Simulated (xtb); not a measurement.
# GFN1-xTB run of C2H9BGeO (SMILES CCO[BH][GeH3]), part 2 of 2

xtb 6.7.1. The steps go on from the part before.

**3. The distorted shape, same level**

File in.coord:

```
$coord angs
    -1.3164580     1.7032610     0.8903430  C
    -0.7983080     1.3789010    -0.5052070  C
     0.2847420     0.4735310    -0.4247070  O
     0.2110520    -0.8301790    -0.6162970  B
     1.9673520    -1.7784790    -0.3293370  Ge
    -0.5132780     2.1048810     1.5030330  H
    -1.7542300     0.6656700     1.4353300  H
    -2.1163680     2.4358610     0.8276930  H
    -0.4212680     2.2855010    -0.9901770  H
    -1.6013180     0.9495910    -1.1170870  H
    -0.7992580    -1.3595490    -0.9276270  H
     2.0308020    -2.6785290     0.8692430  H
     3.1459320    -0.8816690    -0.1257670  H
     2.4229420    -2.7093590    -1.4135570  H
$end
```

The run is started by

```sh
$ xtb in.coord --grad --gfn 1 > run.log 2> xtb.err
```

The log of the run:

```text
* xtb version 6.7.1
   ID    Z sym.   atoms
    1    6 C      1, 2
    2    8 O      3
    3    5 B      4
    4   32 Ge     5
    5    1 H      6-14

           -------------------------------------------------
          |                Calculation Setup                |
           -------------------------------------------------

          program call               : xtb in.coord --grad --gfn 1
          coordinate file            : in.coord
          omp threads                :                     1

           -------------------------------------------------
          |                 G F N 1 - x T B                 |
           -------------------------------------------------

      * Hamiltonian:
        H0-scaling (s, p, d)           1.850000    2.250000    2.000000
        zeta-weighting                 0.000000
      * Dispersion:
        s8                             2.400000
        a1                             0.630000
        a2                             5.000000
        s9                             0.000000
      * Repulsion:
        kExp                           1.500000
        rExp                           1.000000
      * Coulomb:
        alpha                          2.000000
        third order                    atomic
        anisotropic                    false
      * Halogen bond correction:
        rad-scale                      1.300000
        damping                        0.440000

          ...................................................
          :                      SETUP                      :
          :.................................................:
          :  # basis functions                  44          :
          :  # atomic orbitals                  43          :
          :  # shells                           29          :
          :  # electrons                        30          :
          :  # halogen bonds                     0          :
          :  max. iterations                   250          :
          :  Hamiltonian                  GFN1-xTB          :
          :  restarted?                      false          :
          :  GBSA solvation                  false          :
          :  PC potential                    false          :
          :  electronic temp.          300.0000000     K    :
          :  accuracy                    1.0000000          :
          :  -> integral cutoff          0.2500000E+02      :
          :  -> integral neglect         0.1000000E-07      :
          :  -> SCF convergence          0.1000000E-05 Eh   :
          :  -> wf. convergence          0.2000000E-04 e    :
          :  Broyden damping             0.4000000          :
          :  net charge                          0          :
          :  unpaired electrons                  0          :
          ...................................................

 iter      E             dE          RMSdq      gap      omega  full diag
   1    -16.9202785 -0.169203E+02  0.706E+00    4.88       0.0  T
   2    -17.0152544 -0.949758E-01  0.409E+00    3.98       1.0  T
   3    -17.0056169  0.963749E-02  0.150E+00    3.90       1.0  T
   4    -17.0281016 -0.224847E-01  0.377E-01    3.79       1.0  T
   5    -17.0294551 -0.135357E-02  0.563E-02    3.90       1.0  T
   6    -17.0294736 -0.184604E-04  0.283E-02    3.89       1.0  T
   7    -17.0294763 -0.268491E-05  0.138E-02    3.90       1.9  T
   8    -17.0294768 -0.570186E-06  0.154E-03    3.90      17.4  T
   9    -17.0294768 -0.828742E-08  0.384E-04    3.90      69.5  T
  10    -17.0294768 -0.115882E-08  0.901E-05    3.90     296.6  T
  11    -17.0294768 -0.693881E-10  0.203E-05    3.90    1317.3  T

   *** convergence criteria satisfied after 11 iterations ***

         #    Occupation            Energy/Eh            Energy/eV
      -------------------------------------------------------------
         1        2.0000           -0.8220145             -22.3682
       ...           ...                  ...                  ...
         9        2.0000           -0.5313037             -14.4575
        10        2.0000           -0.5182550             -14.1024
        11        2.0000           -0.5064487             -13.7812
        12        2.0000           -0.4920771             -13.3901
        13        2.0000           -0.4673587             -12.7175
        14        2.0000           -0.4666794             -12.6990
        15        2.0000           -0.4303992             -11.7118 (HOMO)
        16                         -0.2871963              -7.8150 (LUMO)
        17                         -0.2297853              -6.2528
        18                         -0.2266725              -6.1681
        19                         -0.1714602              -4.6657
        20                         -0.1559568              -4.2438
       ...                                ...                  ...
        43                          0.6760438              18.3961
      -------------------------------------------------------------
                  HL-Gap            0.1432028 Eh            3.8967 eV
             Fermi-level           -0.3587977 Eh           -9.7634 eV

 SCC (total)                   0 d,  0 h,  0 min,  0.018 sec
 SCC setup                      ...        0 min,  0.000 sec (  0.658%)
 Dispersion                     ...        0 min,  0.000 sec (  0.316%)
 classical contributions        ...        0 min,  0.000 sec (  0.150%)
 integral evaluation            ...        0 min,  0.004 sec ( 22.018%)
 iterations                     ...        0 min,  0.005 sec ( 29.306%)
 molecular gradient             ...        0 min,  0.008 sec ( 46.281%)
 printout                       ...        0 min,  0.000 sec (  1.188%)

         :::::::::::::::::::::::::::::::::::::::::::::::::::::
         ::                     SUMMARY                     ::
         :::::::::::::::::::::::::::::::::::::::::::::::::::::
         :: total energy             -16.869836796959 Eh    ::
         :: gradient norm              0.092154197555 Eh/a0 ::
         :: HOMO-LUMO gap              3.896747799109 eV    ::
         ::.................................................::
         :: SCC energy               -17.029476846642 Eh    ::
         :: -> electrostatic           0.048926279128 Eh    ::
         :: repulsion energy           0.163834656733 Eh    ::
         :: dispersion energy         -0.004194607050 Eh    ::
         :: halogen bond corr.         0.000000000000 Eh    ::
         :: add. restraining           0.000000000000 Eh    ::
         :: total charge              -0.000000000000 e     ::
         :::::::::::::::::::::::::::::::::::::::::::::::::::::

           -------------------------------------------------
          |                Property Printout                |
           -------------------------------------------------

    * Orbital Energies and Occupations

         #    Occupation            Energy/Eh            Energy/eV
      -------------------------------------------------------------
         1        2.0000           -0.8220145             -22.3682
       ...           ...                  ...                  ...
         3        2.0000           -0.6592705             -17.9397
         4        2.0000           -0.6456841             -17.5700
         5        2.0000           -0.6412603             -17.4496
         6        2.0000           -0.6184070             -16.8277
         7        2.0000           -0.5888348             -16.0230
         8        2.0000           -0.5564949             -15.1430
         9        2.0000           -0.5313037             -14.4575
        10        2.0000           -0.5182550             -14.1024
        11        2.0000           -0.5064487             -13.7812
        12        2.0000           -0.4920771             -13.3901
        13        2.0000           -0.4673587             -12.7175
        14        2.0000           -0.4666794             -12.6990
        15        2.0000           -0.4303992             -11.7118 (HOMO)
        16                         -0.2871963              -7.8150 (LUMO)
        17                         -0.2297853              -6.2528
        18                         -0.2266725              -6.1681
        19                         -0.1714602              -4.6657
        20                         -0.1559568              -4.2438
        21                         -0.1497101              -4.0738
        22                         -0.1330329              -3.6200
        23                         -0.1077807              -2.9329
        24                         -0.0972438              -2.6461
        25                         -0.0820469              -2.2326
        26                         -0.0719900              -1.9589
       ...                                ...                  ...
        43                          0.6760438              18.3961
      -------------------------------------------------------------
                  HL-Gap            0.1432028 Eh            3.8967 eV
             Fermi-level           -0.3587977 Eh           -9.7634 eV

  Mulliken/CM5 charges         n(s)   n(p)   n(d)
     1C    -0.08358 -0.21609   1.034  3.050  0.000
     2C     0.19913  0.12422   0.997  2.804  0.000
     3O    -0.39927 -0.42823   1.666  4.733  0.000
     4B     0.35946  0.15627   0.957  1.683  0.000
     5Ge   -0.05271 -0.19675   1.449  2.342  0.262
     6H     0.04915  0.10349   0.951  0.000  0.000
     7H     0.02904  0.06626   0.971  0.000  0.000
     8H     0.03702  0.08917   0.963  0.000  0.000
     9H     0.03927  0.10251   0.961  0.000  0.000
    10H     0.02362  0.08799   0.976  0.000  0.000
    11H    -0.07504  0.03879   1.075  0.000  0.000
    12H    -0.04458  0.02111   1.045  0.000  0.000
    13H    -0.03646  0.03068   1.036  0.000  0.000
    14H    -0.04507  0.02058   1.045  0.000  0.000

Wiberg/Mayer (AO) data.
largest (>0.10) Wiberg bond orders for each atom

 ---------------------------------------------------------------------------
     #   Z sym  total        # sym  WBO       # sym  WBO       # sym  WBO
 ---------------------------------------------------------------------------
     1   6 C    3.995 --     2 C    1.009     8 H    0.989     6 H    0.987
                             7 H    0.976
     2   6 C    3.901 --     1 C    1.009    10 H    0.974     9 H    0.972
                             3 O    0.908
     3   8 O    2.329 --     4 B    1.274     2 C    0.908
     4   5 B    3.225 --     3 O    1.274     5 Ge   0.937    11 H    0.873
     5  32 Ge   3.933 --     4 B    0.937    13 H    0.929    14 H    0.927
                            12 H    0.926
     6   1 H    1.005 --     1 C    0.987
     7   1 H    1.001 --     1 C    0.976
     8   1 H    1.004 --     1 C    0.989
     9   1 H    1.014 --     2 C    0.972
    10   1 H    1.013 --     2 C    0.974
    11   1 H    0.991 --     4 B    0.873
    12   1 H    0.994 --     5 Ge   0.926
    13   1 H    0.995 --     5 Ge   0.929
    14   1 H    0.994 --     5 Ge   0.927
 ---------------------------------------------------------------------------

Topologies differ in total number of bonds
Writing topology from bond orders to xtbtopo.mol

 dipole moment from electron density (au)
     X       Y       Z
  -1.4749   1.0665  -0.1351  total (Debye):    4.639

           -------------------------------------------------
          | TOTAL ENERGY              -16.869836796959 Eh   |
          | GRADIENT NORM               0.092154197555 Eh/α |
          | HOMO-LUMO GAP               3.896747799109 eV   |
           -------------------------------------------------

------------------------------------------------------------------------
------------------------------------------------------------------------
 total:
 * wall-time:     0 d,  0 h,  0 min,  0.026 sec
 *  cpu-time:     0 d,  0 h,  0 min,  0.026 sec
 * ratio c/w:     0.999 speedup
 SCF:
 * wall-time:     0 d,  0 h,  0 min,  0.018 sec
 *  cpu-time:     0 d,  0 h,  0 min,  0.018 sec
 * ratio c/w:     0.998 speedup
```

Standard error:

```text
normal termination of xtb
```

Wall time 0.055 s (1 thread of Intel Xeon Platinum 8259CL at 2.50GHz (Skylake/Cascade Lake), shared host).

**4. What came out**

What follows sums up all 2 parts.

At GFN1-xTB:

```
                                                         quantity          value
                                        first shape: total energy   -16.88123 Eh
                                       first shape: dipole moment         4.62 D
                                         first shape: HOMO energy      -11.71 eV
                                         first shape: LUMO energy       -7.82 eV
                                       first shape: HOMO–LUMO gap        3.89 eV
                                   first shape: dispersion energy  -11.00 kJ/mol
                            first shape: largest force on an atom     0.963 eV/Å
                                    distorted shape: total energy   -16.86984 Eh
                                   distorted shape: dipole moment         4.64 D
                                     distorted shape: HOMO energy      -11.71 eV
                                     distorted shape: LUMO energy       -7.82 eV
                                   distorted shape: HOMO–LUMO gap        3.90 eV
                               distorted shape: dispersion energy  -11.01 kJ/mol
                        distorted shape: largest force on an atom     3.338 eV/Å
energy change with the C1–H7 bond stretched from 1.088 to 1.251 Å       0.310 eV
```

With the C1–H7 bond stretched from 1.088 to 1.251 Å the energy rises by 0.31 eV (7.1 kcal/mol). The first shape isn't relaxed at this level, so the change isn't measured from a minimum. The largest force (first shape) is 0.96 eV/Å: the shape isn't a stationary point for this species at this level.
